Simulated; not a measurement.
# C6O12: geometry

The task, for C6O12: geometry.

Program: an electronic-structure code. Level of theory: the levels named in each step. These are calculated values, not measurements.

### Step 1. The structure to begin with

Bond lengths: O1–C2 1.142 Å, C2–O3 1.145 Å, O4–C5 1.147 Å, C5–O6 1.140 Å, O7–C8 1.144 Å, C8–O9 1.143 Å, O10–C11 1.143 Å, C11–O12 1.145 Å, O13–C14 1.142 Å, C14–O15 1.145 Å, O16–C17 1.146 Å, C17–O18 1.141 Å. Angles: O1–C2–O3 179.3°, O4–C5–O6 178.4°, O7–C8–O9 178.9°, O10–C11–O12 178.8°, O13–C14–O15 178.9°, O16–C17–O18 179.8°.

As a file:

```xyz
18

O     2.3695    0.3287   -0.0335
C     1.3965    0.9060    0.1192
O     0.4276    1.4957    0.2776
O     0.1698   -1.1565    1.7844
C    -0.7121   -1.8901    1.7988
O    -1.5789   -2.6301    1.8413
O    -1.5721   -0.7451   -0.5557
C    -1.9255    0.2420   -1.0134
O    -2.2804    1.2181   -1.4908
O     3.2555   -2.4695    1.0651
C     2.4484   -2.5025    0.2566
O     1.6367   -2.5586   -0.5486
O    -0.6308    2.3623    2.9941
C    -1.3556    1.6990    2.4118
O    -2.0935    1.0302    1.8459
O     0.5675    1.0277   -2.6616
C     0.1463    1.5587   -3.5860
O    -0.2694    2.0871   -4.5084
```

### Step 2. A rough first relaxation, PBE-D4/def2-SVP

input.yaml reads:

```yaml
crystal:
  periodic: [false, false, false]
  atoms:
    - { symbol: O, position_ang: [2.36955, 0.32871, -0.03346] }
    - { symbol: C, position_ang: [1.39649, 0.90597, 0.11924] }
    - { symbol: O, position_ang: [0.42759, 1.49572, 0.27759] }
    - { symbol: O, position_ang: [0.16976, -1.15648, 1.78437] }
    - { symbol: C, position_ang: [-0.71212, -1.89005, 1.79877] }
    - { symbol: O, position_ang: [-1.57888, -2.63005, 1.84128] }
    - { symbol: O, position_ang: [-1.57206, -0.74506, -0.55569] }
    - { symbol: C, position_ang: [-1.9255, 0.24197, -1.01343] }
    - { symbol: O, position_ang: [-2.2804, 1.21809, -1.49081] }
    - { symbol: O, position_ang: [3.25546, -2.46948, 1.06505] }
    - { symbol: C, position_ang: [2.44839, -2.50245, 0.2566] }
    - { symbol: O, position_ang: [1.63669, -2.55861, -0.54858] }
    - { symbol: O, position_ang: [-0.63081, 2.36227, 2.9941] }
    - { symbol: C, position_ang: [-1.35556, 1.69901, 2.41179] }
    - { symbol: O, position_ang: [-2.09346, 1.03021, 1.84594] }
    - { symbol: O, position_ang: [0.56747, 1.02775, -2.66164] }
    - { symbol: C, position_ang: [0.1463, 1.55872, -3.58597] }
    - { symbol: O, position_ang: [-0.2694, 2.08705, -4.50838] }
basis:
  gaussian: { orbitals: def2-SVP }
hamiltonian:
  xc: pbe
  dispersion: d4
relax:
  f_tol: 0.03
  max_steps: 200
```

Launch:

```bash
> dft run input.yaml --threads 8 --pin off --max-ram 22528MiB --backend cpu --events-out ev --progress --plain --runs-dir out
```

The log of the run:

```text
Warning: RAYON_NUM_THREADS=8 ignored (pool sized by the plan → 8); use --threads N
The last accepted step is kept in <dir> (removed where the run ends without a failure and the disk answers)
Engine: dft, x86_64-unknown-linux-gnu
Functional definition: PBE
  parameter kappa = 0.804
  parameter beta = 0.06672455060314922
  exchange = pbe_x(kappa = kappa, mu = beta*pi^2/3)
  correlation = pbe_c(beta = beta)
2664 factors; their error is unknown
mean field evaluation 1: about -30713.8653 eV, gradient 1.2e2 eV
mean field evaluation 2: about -30667.2374 eV, gradient 2.0e2 eV
mean field evaluation 4: about -30735.6372 eV, gradient 1.8e1 eV
mean field evaluation 8: about -30736.2232 eV, gradient 4.2e-1 eV
mean field evaluation 16: about -30736.1349 eV, gradient 1.4e-3 eV
mean field -30736.13487425 eV, -1129.5321229281 hartree, gradient 4.0e-5 eV, S^2 0.000000; 0 other end points of the search recorded, 0 dependent functions left out
the calculation of the forces begins
reference -30736.13490798 eV, -1129.5321241676 hartree; 66, 66 occupied and 186, 186 virtual orbitals, 2664 factors
relax step   1: F+E_penalty+E_count = -30736.65224685 eV  Δ(F+E_penalty+E_count) = +0.000e0 eV  max|allowed force component| = 3.060e0 eV/Å  Δτ_max = 0.0000 Å  (32 SCF iters, accepted)
these checks for a lower state are left out or cut short: starts, cluster_reference, orbital_swaps, neighbouring_geometries, increment
2664 factors; their error is unknown
mean field -30736.80786148 eV, -1129.5568547526 hartree, gradient 4.7e-6 eV, S^2 0.000000; 0 other end points of the search recorded, 0 dependent functions left out
the calculation of the forces begins
reference -30736.80789671 eV, -1129.5568560473 hartree; 66, 66 occupied and 186, 186 virtual orbitals, 2664 factors
relax step   2: F+E_penalty+E_count = -30737.28526008 eV  Δ(F+E_penalty+E_count) = -6.330e-1 eV  max|allowed force component| = 1.855e-1 eV/Å  Δτ_max = 0.1553 Å  (32 SCF iters, accepted)
these checks for a lower state are left out or cut short: starts, cluster_reference, orbital_swaps, neighbouring_geometries, increment
2664 factors; their error is unknown
mean field evaluation 32: about -30736.7604 eV, gradient 3.3e-4 eV
mean field -30736.76036364 eV, -1129.5551092395 hartree, gradient 2.6e-6 eV, S^2 0.000000; 0 other end points of the search recorded, 0 dependent functions left out
the calculation of the forces begins
reference -30736.76039809 eV, -1129.5551105053 hartree; 66, 66 occupied and 186, 186 virtual orbitals, 2664 factors
relax step   3: F+E_penalty+E_count = -30737.27879136 eV  Δ(F+E_penalty+E_count) = +6.469e-3 eV  max|allowed force component| = 2.833e-1 eV/Å  Δτ_max = 0.1643 Å  (32 SCF iters, rejected (line search))
[... from here on, the SCF cycles and remarks between the steps are left out ...]
relax step   4: F+E_penalty+E_count = -30737.29686353 eV  Δ(F+E_penalty+E_count) = -1.160e-2 eV  max|allowed force component| = 1.294e-1 eV/Å  Δτ_max = 0.0797 Å  (31 SCF iters, accepted)
relax step   5: F+E_penalty+E_count = -30737.30525166 eV  Δ(F+E_penalty+E_count) = -8.388e-3 eV  max|allowed force component| = 6.103e-2 eV/Å  Δτ_max = 0.1000 Å  (30 SCF iters, accepted)
relax step   6: F+E_penalty+E_count = -30737.30354234 eV  Δ(F+E_penalty+E_count) = +1.709e-3 eV  max|allowed force component| = 6.558e-1 eV/Å  Δτ_max = 0.1463 Å  (33 SCF iters, rejected (line search))
relax step   7: F+E_penalty+E_count = -30737.30971205 eV  Δ(F+E_penalty+E_count) = -4.460e-3 eV  max|allowed force component| = 6.572e-2 eV/Å  Δτ_max = 0.0731 Å  (30 SCF iters, accepted)
relax step   8: F+E_penalty+E_count = -30737.31273262 eV  Δ(F+E_penalty+E_count) = -3.021e-3 eV  max|allowed force component| = 2.300e-1 eV/Å  Δτ_max = 0.0736 Å  (31 SCF iters, accepted)
relax step   9: F+E_penalty+E_count = -30737.31477809 eV  Δ(F+E_penalty+E_count) = -2.045e-3 eV  max|allowed force component| = 4.259e-1 eV/Å  Δτ_max = 0.0871 Å  (31 SCF iters, accepted)
relax step  10: F+E_penalty+E_count = -30737.31873661 eV  Δ(F+E_penalty+E_count) = -3.959e-3 eV  max|allowed force component| = 2.371e-1 eV/Å  Δτ_max = 0.0709 Å  (31 SCF iters, accepted)
relax step  11: F+E_penalty+E_count = -30737.32307296 eV  Δ(F+E_penalty+E_count) = -4.336e-3 eV  max|allowed force component| = 1.004e-2 eV/Å  Δτ_max = 0.0834 Å  (31 SCF iters, accepted)
relax step  12: F+E_penalty+E_count = -30737.32051767 eV  Δ(F+E_penalty+E_count) = +2.555e-3 eV  max|allowed force component| = 6.518e-1 eV/Å  Δτ_max = 0.1959 Å  (36 SCF iters, rejected (line search))
relax step  13: F+E_penalty+E_count = -30737.32548883 eV  Δ(F+E_penalty+E_count) = -2.416e-3 eV  max|allowed force component| = 1.545e-1 eV/Å  Δτ_max = 0.0955 Å  (30 SCF iters, accepted)
relax step  14: F+E_penalty+E_count = -30737.32646747 eV  Δ(F+E_penalty+E_count) = -9.786e-4 eV  max|allowed force component| = 3.765e-1 eV/Å  Δτ_max = 0.0975 Å  (31 SCF iters, accepted)
relax step  15: F+E_penalty+E_count = -30737.32936440 eV  Δ(F+E_penalty+E_count) = -2.897e-3 eV  max|allowed force component| = 1.767e-1 eV/Å  Δτ_max = 0.0442 Å  (30 SCF iters, accepted)
relax step  16: F+E_penalty+E_count = -30737.33158494 eV  Δ(F+E_penalty+E_count) = -2.221e-3 eV  max|allowed force component| = 2.977e-2 eV/Å  Δτ_max = 0.0689 Å  (30 SCF iters, accepted)
relax step  17: F+E_penalty+E_count = -30737.32478066 eV  Δ(F+E_penalty+E_count) = +6.804e-3 eV  max|allowed force component| = 9.410e-1 eV/Å  Δτ_max = 0.1955 Å  (36 SCF iters, rejected (line search))
relax step  18: F+E_penalty+E_count = -30737.33310792 eV  Δ(F+E_penalty+E_count) = -1.523e-3 eV  max|allowed force component| = 2.179e-1 eV/Å  Δτ_max = 0.0953 Å  (30 SCF iters, accepted)
relax step  19: F+E_penalty+E_count = -30737.33318584 eV  Δ(F+E_penalty+E_count) = -7.792e-5 eV  max|allowed force component| = 4.531e-1 eV/Å  Δτ_max = 0.0849 Å  (31 SCF iters, accepted)
relax step  20: F+E_penalty+E_count = -30737.33559544 eV  Δ(F+E_penalty+E_count) = -2.410e-3 eV  max|allowed force component| = 1.901e-1 eV/Å  Δτ_max = 0.0335 Å  (30 SCF iters, accepted)
relax step  21: F+E_penalty+E_count = -30737.33720015 eV  Δ(F+E_penalty+E_count) = -1.605e-3 eV  max|allowed force component| = 4.385e-3 eV/Å  Δτ_max = 0.0472 Å  (30 SCF iters, accepted)
relax step  22: F+E_penalty+E_count = -30737.33866360 eV  Δ(F+E_penalty+E_count) = -1.463e-3 eV  max|allowed force component| = 2.045e-1 eV/Å  Δτ_max = 0.1102 Å  (31 SCF iters, accepted)
relax step  23: F+E_penalty+E_count = -30737.33915657 eV  Δ(F+E_penalty+E_count) = -4.930e-4 eV  max|allowed force component| = 2.941e-1 eV/Å  Δτ_max = 0.0662 Å  (30 SCF iters, accepted)
relax step  24: F+E_penalty+E_count = -30737.34040113 eV  Δ(F+E_penalty+E_count) = -1.245e-3 eV  max|allowed force component| = 1.396e-1 eV/Å  Δτ_max = 0.0209 Å  (31 SCF iters, accepted)
relax step  25: F+E_penalty+E_count = -30737.34168492 eV  Δ(F+E_penalty+E_count) = -1.284e-3 eV  max|allowed force component| = 5.408e-2 eV/Å  Δτ_max = 0.0547 Å  (30 SCF iters, accepted)
relax step  26: F+E_penalty+E_count = -30737.34138045 eV  Δ(F+E_penalty+E_count) = +3.045e-4 eV  max|allowed force component| = 4.243e-1 eV/Å  Δτ_max = 0.1200 Å  (31 SCF iters, rejected (line search))
relax step  27: F+E_penalty+E_count = -30737.34249969 eV  Δ(F+E_penalty+E_count) = -8.148e-4 eV  max|allowed force component| = 7.086e-2 eV/Å  Δτ_max = 0.0484 Å  (31 SCF iters, accepted)
relax step  28: F+E_penalty+E_count = -30737.34200230 eV  Δ(F+E_penalty+E_count) = +4.974e-4 eV  max|allowed force component| = 4.412e-1 eV/Å  Δτ_max = 0.0981 Å  (31 SCF iters, rejected (line search))
relax step  29: F+E_penalty+E_count = -30737.34344695 eV  Δ(F+E_penalty+E_count) = -9.473e-4 eV  max|allowed force component| = 7.227e-2 eV/Å  Δτ_max = 0.0478 Å  (31 SCF iters, accepted)
relax step  30: F+E_penalty+E_count = -30737.34408315 eV  Δ(F+E_penalty+E_count) = -6.362e-4 eV  max|allowed force component| = 1.315e-1 eV/Å  Δτ_max = 0.0475 Å  (31 SCF iters, accepted)
relax step  31: F+E_penalty+E_count = -30737.34425774 eV  Δ(F+E_penalty+E_count) = -1.746e-4 eV  max|allowed force component| = 3.383e-1 eV/Å  Δτ_max = 0.0728 Å  (31 SCF iters, accepted)
relax step  32: F+E_penalty+E_count = -30737.34567436 eV  Δ(F+E_penalty+E_count) = -1.417e-3 eV  max|allowed force component| = 1.778e-1 eV/Å  Δτ_max = 0.0278 Å  (30 SCF iters, accepted)
these checks for a lower state are left out or cut short: starts, cluster_reference, orbital_swaps, neighbouring_geometries, increment
2664 factors; their error is unknown
mean field -30736.84151703 eV, -1129.5580915715 hartree, gradient 8.3e-6 eV, S^2 0.000000; 0 other end points of the search recorded, 0 dependent functions left out
the calculation of the forces begins
reference -30736.84155129 eV, -1129.5580928306 hartree; 66, 66 occupied and 186, 186 virtual orbitals, 2664 factors
relax step  33: F+E_penalty+E_count = -30737.34688755 eV  Δ(F+E_penalty+E_count) = -1.213e-3 eV  max|allowed force component| = 4.794e-3 eV/Å  Δτ_max = 0.0491 Å  (31 SCF iters, accepted)
2664 factors; their error is unknown
mean field evaluation 256: about -30736.9284 eV, gradient 2.5e-1 eV
mean field -30736.84151703 eV, -1129.5580915715 hartree, gradient 8.3e-6 eV, S^2 0.000000; 1 other end points of the search recorded, 0 dependent functions left out
the calculation of the forces begins
reference -30736.84155129 eV, -1129.5580928306 hartree; 66, 66 occupied and 186, 186 virtual orbitals, 2664 factors
Total energy: -30737.34692181 eV, -1129.5766648545 hartree
Atom 0 at     2.316154     0.060658     0.096144 Å, force     0.000457    -0.001367    -0.000415 eV/Å
Atom 1 at     1.430407     0.827518     0.080310 Å, force     0.000349     0.000625     0.001527 eV/Å
Atom 2 at     0.555148     1.611799     0.055237 Å, force     0.000533     0.000661     0.000229 eV/Å
Atom 3 at     0.072667    -0.662414     2.300270 Å, force    -0.001202     0.001819     0.000325 eV/Å
Atom 4 at    -0.643610    -1.592915     2.220352 Å, force     0.003070    -0.002364     0.001759 eV/Å
Atom 5 at    -1.364357    -2.514013     2.169088 Å, force    -0.001018     0.002913     0.000087 eV/Å
Atom 6 at    -1.105986    -1.012514    -0.664260 Å, force     0.002726    -0.000275     0.000432 eV/Å
Atom 7 at    -1.701999    -0.162024    -1.212683 Å, force     0.001255    -0.003463    -0.001738 eV/Å
Atom 8 at    -2.292212     0.681655    -1.775414 Å, force     0.000093    -0.001272     0.000518 eV/Å
Atom 9 at     3.501288    -2.853076    -0.362516 Å, force    -0.000563    -0.001383    -0.004466 eV/Å
Atom 10 at     2.416975    -2.876242     0.083191 Å, force    -0.000167     0.000676    -0.001858 eV/Å
Atom 11 at     1.330661    -2.918361     0.529031 Å, force    -0.002602    -0.001562     0.004794 eV/Å
Atom 12 at    -1.008051     2.626642     2.643082 Å, force    -0.001542     0.001511    -0.001049 eV/Å
Atom 13 at    -1.657761     1.859117     2.041541 Å, force    -0.000692    -0.000207    -0.001285 eV/Å
Atom 14 at    -2.324559     1.093185     1.448169 Å, force    -0.000264    -0.000008    -0.001249 eV/Å
Atom 15 at     0.619490     0.908090    -2.912843 Å, force     0.000618     0.000419     0.000378 eV/Å
Atom 16 at     0.154470     1.945693    -3.216392 Å, force    -0.000080     0.001302    -0.000270 eV/Å
Atom 17 at    -0.299216     2.980492    -3.525536 Å, force    -0.000970     0.001975     0.002281 eV/Å
Dipole moment:     0.024040     0.014353    -0.039226 e Å
```

Run time: 32 s. Hardware: 8 threads of AMD EPYC 9R45 (Zen 5), shared host; peak memory 0.51 GiB.

The steps of the relaxation:

| step | energy from step 1 (eV) | largest force component (eV/Å) |
| --- | --- | --- |
| 1 | 0.0000 | 3.0599 |
| 2 | -0.6330 | 0.1855 |
| 3 | -0.6265 | 0.2833 |
| 4 | -0.6446 | 0.1294 |
| 5 | -0.6530 | 0.0610 |
| 6 | -0.6513 | 0.6558 |
| 7 | -0.6575 | 0.0657 |
| 8 | -0.6605 | 0.2300 |
| 9 | -0.6625 | 0.4259 |
| 10 | -0.6665 | 0.2371 |
| 11 | -0.6708 | 0.0100 |
| 12 | -0.6683 | 0.6518 |
| 13 | -0.6732 | 0.1545 |
| 14 | -0.6742 | 0.3765 |
| 15 | -0.6771 | 0.1767 |
| 16 | -0.6793 | 0.0298 |
| 17 | -0.6725 | 0.9410 |
| 18 | -0.6809 | 0.2178 |
| 19 | -0.6809 | 0.4531 |
| 20 | -0.6833 | 0.1901 |
| 21 | -0.6850 | 0.0044 |
| 22 | -0.6864 | 0.2045 |
| 23 | -0.6869 | 0.2941 |
| 24 | -0.6882 | 0.1396 |
| 25 | -0.6894 | 0.0541 |
| 26 | -0.6891 | 0.4243 |
| 27 | -0.6903 | 0.0709 |
| 28 | -0.6898 | 0.4412 |
| 29 | -0.6912 | 0.0723 |
| 30 | -0.6918 | 0.1315 |
| 31 | -0.6920 | 0.3383 |
| 32 | -0.6934 | 0.1778 |
| 33 | -0.6946 | 0.0048 |

Step 1 is the start. Steps 3, 6, 12, 17, 26, 28 were tried and not accepted.

Before: Bond lengths: O1–C2 1.142 Å, C2–O3 1.145 Å, O4–C5 1.147 Å, C5–O6 1.140 Å, O7–C8 1.144 Å, C8–O9 1.143 Å, O10–C11 1.143 Å, C11–O12 1.145 Å, O13–C14 1.142 Å, C14–O15 1.145 Å, O16–C17 1.146 Å, C17–O18 1.141 Å. Angles: O1–C2–O3 179.3°, O4–C5–O6 178.4°, O7–C8–O9 178.9°, O10–C11–O12 178.8°, O13–C14–O15 178.9°, O16–C17–O18 179.8°.

After: Bond lengths: O1–C2 1.172 Å, C2–O3 1.176 Å, O4–C5 1.177 Å, C5–O6 1.171 Å, O7–C8 1.174 Å, C8–O9 1.173 Å, O10–C11 1.173 Å, C11–O12 1.175 Å, O13–C14 1.172 Å, C14–O15 1.176 Å, O16–C17 1.177 Å, C17–O18 1.171 Å. Angles: O1–C2–O3 178.9°, O4–C5–O6 178.5°, O7–C8–O9 179.2°, O10–C11–O12 179.1°, O13–C14–O15 179.1°, O16–C17–O18 179.4°.

[end of part 1 of 2]
